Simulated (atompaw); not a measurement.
**A PAW (atompaw) potential for S, from input to tests**

Do these settings give a usable potential? It is generated, then checked for scattering, ghosts and hardness.

Program: atompaw 4.2.0.5. Reference atom: PBE, scalar-relativistic, spherical and spin-unpolarised. All values are calculated.

### 1 Starting point

Typed settings, in words:

```json
{
 "element": "sulfur (S, Z = 16)",
 "type": "PAW",
 "frozen core": "[Ne]",
 "valence charge": "6",
 "reference configuration": "3s2 3p4",
 "partial waves": "3s (bound): rc 1.25 bohr; 3s channel at -0.75 Ry: rc 1.55 bohr; 3p (bound): rc 1.55 bohr; 3p channel at 0.35 Ry: rc 1.55 bohr",
 "local potential": "bessel scheme, radius 1.25 bohr",
 "core correction": "smooth core density matched at 1.50 bohr",
 "augmentation charge": "besselshape compensation charge, radius 1.40 bohr; PAW radius 1.55 bohr; waves and projectors: custom rrkj gramschmidtortho"
}
```

### 2 Generating the potential

S.input

```
S 16
GGA-PBE scalarrelativistic loggrid 1500 logderivrange -3 5 201
3 3 0 0 0 0
3 1 4
0 0 0
c
c
v
c
v
1
1.55 1.40 1.25 1.50
y
-0.75
n
y
0.35
n
custom rrkj gramschmidtortho besselshape
bessel
1.25
1.55
1.55
1.55
PWSCFOUT
UPFDX 0.0125d0 UPFXMIN -7.d0 UPFZMESH 16.d0
END
```

Started as:

```console
$ atompaw < S.input > S.log
```

The output, the file S (summary file):

```text
 Completed calculations for S (AE)

 Exchange-correlation type: GGA, Perdew-Burke-Ernzerhof

 Radial integration grid is logarithmic 
 r0 =   4.9965115E-04 h =   7.9944185E-03   n =      1500 rmax =   8.0000000E+01

 Scalar relativistic calculation

 AEatom converged in  28 iterations
   nz     =  16.00
   delta  =       9.029142544029E-17

 All Electron Orbital energies:         
  n  l      occupancy      energy
  1  0      2.0000000E+00 -1.7683308E+02
  2  0      2.0000000E+00 -1.5560289E+01
  3  0      2.0000000E+00 -1.2683271E+00
  2  1      6.0000000E+00 -1.1502956E+01
  3  1      4.0000000E+00 -5.1513328E-01

 Total energy
   Total                    :     -798.09183645561257

 ---
 Completed calculations for S (SC)

 Exchange-correlation type: GGA, Perdew-Burke-Ernzerhof

 Radial integration grid is logarithmic 
 r0 =   4.9965115E-04 h =   7.9944185E-03   n =      1500 rmax =   8.0000000E+01

 Scalar relativistic calculation

 SCatom converged in   2 iterations
   nz     =  16.00
   delta  =       7.470241254271E-17

 Valence Electron Orbital energies:         
  n  l      occupancy      energy
   3  0      2.0000000E+00 -1.2683271E+00
   3  1      4.0000000E+00 -5.1513328E-01

 Total energy
   Total                    :     -798.09183645725636
   Valence                  :      -65.99045122913230

 PAW parameters: 
       lmax =            1
         rc =    1.5534262656264226     
        irc =         1007
   rc_shape =    1.4000393147673784     
    rc_vloc =    1.2517420169815157     
    rc_core =    1.5045214282616985     
   Vloc: truncated form - Vps(r)=A.sin(qr)/r for r<rc
   Projector type: RRKJ pseudization + Gram-Schmidt ortho.
   Bessel compensation charge shape zeroed at   1.4000E+00

 Number of basis functions     4
 No.   n  nodes  l      Energy         Cp coeff         Occ
  1    3    2    0   -0.1268327E+01  0.1000000E+01  0.2000000E+01
  2  999    3    0   -0.7500000E+00 -0.1301160E+00  0.0000000E+00
  3    3    1    1   -0.5151333E+00  0.1000000E+01  0.4000000E+01
  4  999    2    1    0.3500000E+00  0.5141326E-02  0.0000000E+00

 Eigenvalues of overlap operator (in the basis of projectors):
    1        4.44718453E-02
    2        8.22256010E-01
    3        1.91080440E+00
    4        3.46738765E+00

 Orbital leakage outside PAW augmentation regions
   orb  is_core?  %out_of_sphere
   1 0    T           0.00
   2 0    T           0.04
   3 0    F          53.57
   2 1    T           0.07
   3 1    F          68.76

 Summary of PAW energies
   Total valence energy     :    -65.99108380797736
   Smooth energy            :     28.55026073267038
   One center               :    -94.54134454064774
   Smooth kinetic           :      7.73001322942340
   Vloc energy              :      1.23356274321151
   Smooth exch-corr         :     -4.52748562412248
   One-center xc            :    -46.40353353797881

  Detected negative values for pseudo core + nhat
    which may cause trouble 
  Please try reducing rc_core and or adjusting compensation charge shape
```

It took 1.4 s on 1 thread of Intel Xeon Platinum 8488C, shared host.

Partial waves on a coarse radial grid (AE all-electron, PS pseudo):

```
r (bohr)    3s AE   3s PS    3p AE   3p PS
   0.060   0.2108  0.0155  -0.0790  0.0037
   0.119   0.0374  0.0320  -0.1982  0.0143
   0.179  -0.1805  0.0509  -0.2869  0.0320
   0.238  -0.3315  0.0728  -0.3267  0.0556
   0.298  -0.4010  0.0991  -0.3231  0.0854
   0.358  -0.3968  0.1300  -0.2850  0.1203
   0.417  -0.3394  0.1653  -0.2240  0.1587
   0.477  -0.2454  0.2063  -0.1471  0.2008
   0.537  -0.1306  0.2521  -0.0620  0.2452
   0.596  -0.0089  0.3014   0.0244  0.2901
   0.656   0.1156  0.3550   0.1116  0.3361
   0.715   0.2330  0.4103   0.1939  0.3808
   0.775   0.3437  0.4679   0.2725  0.4249
   0.835   0.4435  0.5256   0.3450  0.4671
   0.894   0.5300  0.5810   0.4097  0.5061
   0.954   0.6059  0.6347   0.4688  0.5429
   1.013   0.6690  0.6835   0.5203  0.5759
   1.073   0.7219  0.7278   0.5662  0.6062
   1.133   0.7640  0.7657   0.6056  0.6331
   1.192   0.7956  0.7958   0.6383  0.6562
   1.252   0.8187  0.8187   0.6657  0.6763
   1.312   0.8334  0.8334   0.6876  0.6932
   1.371   0.8408  0.8408   0.7043  0.7068
   1.431   0.8419  0.8419   0.7167  0.7174
   1.490   0.8376  0.8376   0.7248  0.7249
   1.550   0.8285  0.8285   0.7294  0.7294
```

### 3 Does it scatter like the atom?

Taken from the files of the generation run. The phase is arctan(r·u′/u) with u = r·R, unwrapped, with energies in Ry. A pole is an energy at which the radial function vanishes at the test radius. The pseudo phase is shifted by a multiple of π to meet the all-electron one at the reference energy. Levels narrower than the energy grid can be missing from the poles. The last column is the largest difference on the grid between −1 and +1 Ry.

```tsv
channel	radius (bohr)	reference (Ry)	poles AE	poles PS	window around the reference with phases within 0.05 rad (Ry)	largest difference near zero (rad)
s	1.55	-1.27	3.74	2.78	below 2.7	0.001
p	1.55	-0.52	4.85	4.81	the whole range	0.000
```

Phases (rad) along the scan:

```
E (Ry)    s AE    s PS    p AE    p PS
 -3.00   0.831   0.830   1.068   1.068
 -2.52   0.645   0.644   0.997   0.997
 -2.04   0.353   0.353   0.898   0.897
 -1.56  -0.064  -0.064   0.750   0.750
 -1.08  -0.512  -0.512   0.521   0.521
 -0.60  -0.853  -0.853   0.170   0.170
 -0.12  -1.075  -1.074  -0.279  -0.279
  0.36  -1.218  -1.217  -0.686  -0.686
  0.84  -1.315  -1.315  -0.967  -0.967
  1.32  -1.385  -1.387  -1.148  -1.148
  1.80  -1.439  -1.444  -1.267  -1.268
  2.28  -1.481  -1.495  -1.351  -1.352
  2.76  -1.515  -1.565  -1.414  -1.414
  3.24  -1.544  -4.132  -1.462  -1.462
  3.72  -1.570  -4.625  -1.501  -1.502
  4.20  -1.593  -4.671  -1.534  -1.535
  4.68  -1.614  -4.698  -1.562  -1.564
```

### 4 Plane-wave convergence, by spherical Bessel functions

This step uses the generator's waves and projectors in a separate script. Basis: spherical Bessel functions vanishing at 20 bohr, q² up to the cutoff; potential fixed at the reference.

All-electron valence levels (Ry): 3s -1.2683, 3p -0.5151. The lowest levels of each channel (Ry) by cutoff; the last column sums, over occupied levels, occupation times the distance from the level at 400 Ry. A positive value at high cutoff is not a bound level.

```
cutoff (Ry)     s #1     p #1    d #1    f #1  Σ f·Δε (mRy)
          8  -1.2638  -0.4782  0.0704  0.1170         157.1
         10  -1.2641  -0.4968  0.0704  0.1170          82.2
         12  -1.2647  -0.5062  0.0704  0.1170          43.1
         18  -1.2665  -0.5135  0.0703  0.1170          10.6
         21  -1.2671  -0.5142  0.0703  0.1170           6.5
         25  -1.2676  -0.5148  0.0703  0.1170           3.3
         30  -1.2680  -0.5150  0.0703  0.1170           1.5
         40  -1.2681  -0.5151  0.0703  0.1170           0.8
         45  -1.2682  -0.5151  0.0703  0.1170           0.6
         50  -1.2683  -0.5151  0.0703  0.1170           0.4
        400  -1.2684  -0.5152  0.0703  0.1170           0.0
```

The sum stays within 10 mRy from 21 Ry and within 1 mRy from 40 Ry. The sum leaves out empty levels, which can need more. Ghost test: no level below the all-electron spectrum of its channel (s, p, d, f tested).

### 5 Outcome

| quantity | value |
| --- | --- |
| cutoffs for 10 and 1 mRy, occupied levels | 21 Ry and 40 Ry |
| bound ghosts | none found |
| largest phase difference near zero energy, channels read | 0.001 rad |
| lowest eigenvalue of the overlap (Bessel basis) | 0.004 (s) |
| share of valence orbitals outside the PAW sphere | 3s 54 %, 3p 69 % |
| UPF file | not written |

In words: The overlap operator is nearly singular (0.004). By its cutoff, 21 Ry for the looser tolerance, it is soft on the atom at that tolerance. It is free of bound ghosts as far as tested. Near zero energy the phases of the channels with partial waves agree within 0.001 rad. The pseudo core plus compensation charge is negative at some radii, so no UPF file was written. These are tests on the free atom; a crystal test is still owed.
